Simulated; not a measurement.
**Two structures of Br: comparison of enthalpies under pressure from a Python script**

A script is to give a comparison of enthalpies under pressure; the system is two structures of Br.

All numbers are computed with the Python package of the program. Level of theory: DFT PBE, plane waves, PAW.

### 1 The structure

Br Fm-3m: It takes space group Fm-3m (No. 225, cubic). The conventional cell has a = 4.710 Å, b = 4.710 Å, c = 4.710 Å, α = 90.00°, β = 90.00°, γ = 90.00°. Br (site symmetry m-3m) is surrounded by 12 Br at 3.33 Å.

Br Im-3m: It takes space group Im-3m (No. 229, cubic). The conventional cell has a = 3.740 Å, b = 3.740 Å, c = 3.740 Å, α = 90.00°, β = 90.00°, γ = 90.00°. Br (site symmetry m-3m) has 8 Br at 3.24 Å as nearest neighbours.

The script holds or builds the structure itself.

### 2 The code

transition.py reads:

```python
"""Pressure at which two phases of Br cross."""

import warnings

import dft as az
import numpy as np
from tabulate import tabulate

FUNCTIONAL = "PBE"
ECUT = 420
KSPACING = 0.33
SMEARING = "fermi_dirac"
SIGMA = 0.05


def fcc(first, a):
    return (
        az.Lattice.fcc(a)
        .space_group(225)
        .atom(first, (0, 0, 0))
        .primitive()
    )


def bcc(first, a):
    return az.Crystal.bcc(first, a=a)


def compute(name, crystal, pressure=0.0):
    calc = crystal.calculation()
    calc = calc.functional(FUNCTIONAL).basis(ECUT)
    calc = calc.kpoints(spacing=KSPACING).occupations(SMEARING, width=SIGMA)
    calc = calc.relax(force_tolerance=0.03, cell=True, pressure=pressure)
    return calc.run(threads=1)


def volume_per_atom(outcome):
    return abs(np.linalg.det(outcome.lattice.cell_ang)) / len(outcome.lattice.sites)

warnings.simplefilter("ignore", az.DeckWarning)

phases = {}
phases["fcc"] = fcc("Br", 4.71)
phases["bcc"] = bcc("Br", 3.74)

# H = E + PV, with 1 eV per cubic angstrom equal to 160.2 GPa
pressures = [0, 5, 10, 20]
enthalpy, volume = {name: [] for name in phases}, {name: [] for name in phases}
for p in pressures:
    for name, crystal in phases.items():
        o = compute(name, crystal, pressure=p)
        volume[name].append(volume_per_atom(o))
        enthalpy[name].append(o.report["energy_sigma0_ev"] / len(o.lattice.sites) + p * volume[name][-1] / 160.21766)
gap = np.array(enthalpy["bcc"]) - np.array(enthalpy["fcc"])
rows = [(p, va, vb, 1000 * d) for p, va, vb, d in zip(pressures, volume["fcc"], volume["bcc"], gap)]
print(tabulate(rows, headers=["P (GPa)", "V fcc (A^3/atom)", "V bcc (A^3/atom)", "H(bcc) - H(fcc) (meV/atom)"], floatfmt=".4f", tablefmt="github"))
crossings = [p0 - g0 * (p1 - p0) / (g1 - g0) for p0, p1, g0, g1 in zip(pressures, pressures[1:], gap, gap[1:]) if g0 * g1 < 0]
print("crossing near", [round(float(p), 1) for p in crossings], "GPa") if crossings else print("no crossing in this range")
```

### 3 The calls as engine input

The package turns the script's settings into the engine's input (first run):

```yaml
crystal:
  lattice:
    bravais: fcc
    a: 4.71
  space_group: 225
  atoms:
    - { symbol: Br, position: [0.0, 0.0, 0.0] }
  reduce_to_primitive: true
basis:
  ecutwfc: 420.0
kpoints:
  mp_grid:
    kspacing: 0.33
hamiltonian:
  xc: pbe
scf:
  occupations:
    method: fermi_dirac
    width: 0.05
relax:
  f_tol: 0.03
  cell:
    p_target: 0.0
```

### 4 Launch

Run with:

```sh
python transition.py
```

Output:

```text
|   P (GPa) |   V fcc (A^3/atom) |   V bcc (A^3/atom) |   H(bcc) - H(fcc) (meV/atom) |
|-----------|--------------------|--------------------|------------------------------|
|         0 |            26.3977 |            26.8944 |                     -24.8328 |
|         5 |            23.2544 |            23.7324 |                      -9.4464 |
|        10 |            21.4790 |            21.9574 |                       5.2020 |
|        20 |            19.2839 |            19.7498 |                      34.3382 |
crossing near [8.2] GPa
```

Run time: 16 s. Hardware: 1 thread of Arm Neoverse V2, shared host; peak memory 0.34 GiB.

### 5 Run by run

One row for each of the 8 runs:

```tsv
run	space group at the end	pressure asked (GPa)	energy from run 2 (meV/atom)	final volume (Å³/atom)	pressure (GPa)	SCF cycles in all	CPU time (s)
1	Fm-3m	0	24.83	26.40	0.00	16	1.3
2	Im-3m	0	0.00	26.89	0.01	16	1.3
3	Fm-3m	5	66.57	23.25	5.00	19	1.5
4	Im-3m	5	42.20	23.73	5.01	19	1.6
5	Fm-3m	10	147.38	21.48	10.00	24	1.9
6	Im-3m	10	122.72	21.96	9.98	23	1.8
7	Fm-3m	20	346.24	19.28	19.99	25	1.9
8	Im-3m	20	322.42	19.75	19.98	28	2.1
```

Energies are extrapolated to zero smearing width, as in the script. 

Enthalpy H = E + pV of the second structure less the first:

```tsv
pressure (GPa)	ΔH (meV/atom)
0	-24.8
5	-9.4
10	5.2
20	34.3
```

### 6 The relaxation of run 1, step by step

Relaxation path:

| step | energy from step 1 (eV/cell) | largest force component (eV/Å) | pressure (GPa) | volume (Å³) |
| --- | --- | --- | --- | --- |
| 1 | 0.0000 | 0.0000 | 0.30 | 26.12 |
| 2 | -0.0002 | 0.0000 | 0.11 | 26.29 |
| 3 | -0.0002 | 0.0000 | 0.00 | 26.40 |
| 4 | -0.0003 | 0.0000 | 0.00 | 26.40 |

Step 1 is the start.

Lengths and angles in the start's conventional setting:

«Before» is this run's own start, a guessed cell, not the cell at zero pressure.

|  | before | after | change |
| --- | --- | --- | --- |
| a (Å) | 4.710 | 4.727 | +0.4 % |
| b (Å) | 4.710 | 4.727 | +0.4 % |
| c (Å) | 4.710 | 4.727 | +0.4 % |
| volume (Å³/atom) | 26.12 | 26.40 | +1.1 % |
| shortest distance (Å) | 3.330 | 3.342 | +0.4 % |
| space group (0.01 Å) | Fm-3m | Fm-3m | same |

Forces and stress were held to the start's 48 operations: a distortion of lower symmetry was not tested.

### 7 How the relaxation of run 2 went

Relaxation path:

| step | E - E(step 1) (eV/cell) | largest force component (eV/Å) | pressure (GPa) | volume (Å³) |
| --- | --- | --- | --- | --- |
| 1 | 0.0000 | 0.0000 | 0.87 | 26.16 |
| 2 | -0.0017 | 0.0000 | 0.29 | 26.64 |
| 3 | -0.0019 | 0.0000 | 0.02 | 26.89 |
| 4 | -0.0020 | 0.0000 | 0.01 | 26.89 |

Step 1 is the start.

Lengths and angles in the start's conventional setting:

«Before» is this run's own start, a guessed cell, not the cell at zero pressure.

|  | before | after | change |
| --- | --- | --- | --- |
| a (Å) | 3.740 | 3.775 | +0.9 % |
| b (Å) | 3.740 | 3.775 | +0.9 % |
| c (Å) | 3.740 | 3.775 | +0.9 % |
| volume (Å³/atom) | 26.16 | 26.89 | +2.8 % |
| shortest distance (Å) | 3.239 | 3.269 | +0.9 % |
| space group (0.01 Å) | Im-3m | Im-3m | same |

Forces and stress were held to the start's 48 operations: a distortion of lower symmetry was not tested.

### 8 Summary of results

```
                  quantity       value
             runs compared           8
crossing of the enthalpies  near 8 GPa
```

**Reading.** The order turns near 8 GPa, to Fm-3m, the denser one there. Temperature and kinetics are left out, and mesh and smearing can move the crossing. In run 1, over 2 moves the cell grew by 1.1 % in volume, and the space group stayed Fm-3m. In run 2, the volume grew by 2.8 % over 2 moves, and the space group stayed Im-3m. Reading the output:
- Absolute energies stand on the zero of these potentials, so only differences at equal settings mean something.
- At a fixed pressure a relaxation lowers the enthalpy F + PV, while F alone can rise.
- For the metals among these phases the mesh is modest: their energies are good to some meV an atom at best.
- The smearing is wide enough that free energy and stress hold a thermal part of the electrons.
- Only these two structures are compared, at zero temperature and with their symmetry kept; either may be hypothetical, and another phase may be lower than both. Differences under a few tens of meV an atom lie within the error of mesh and functional.
- The cells are prototypes set up for this calculation and needn't exist.
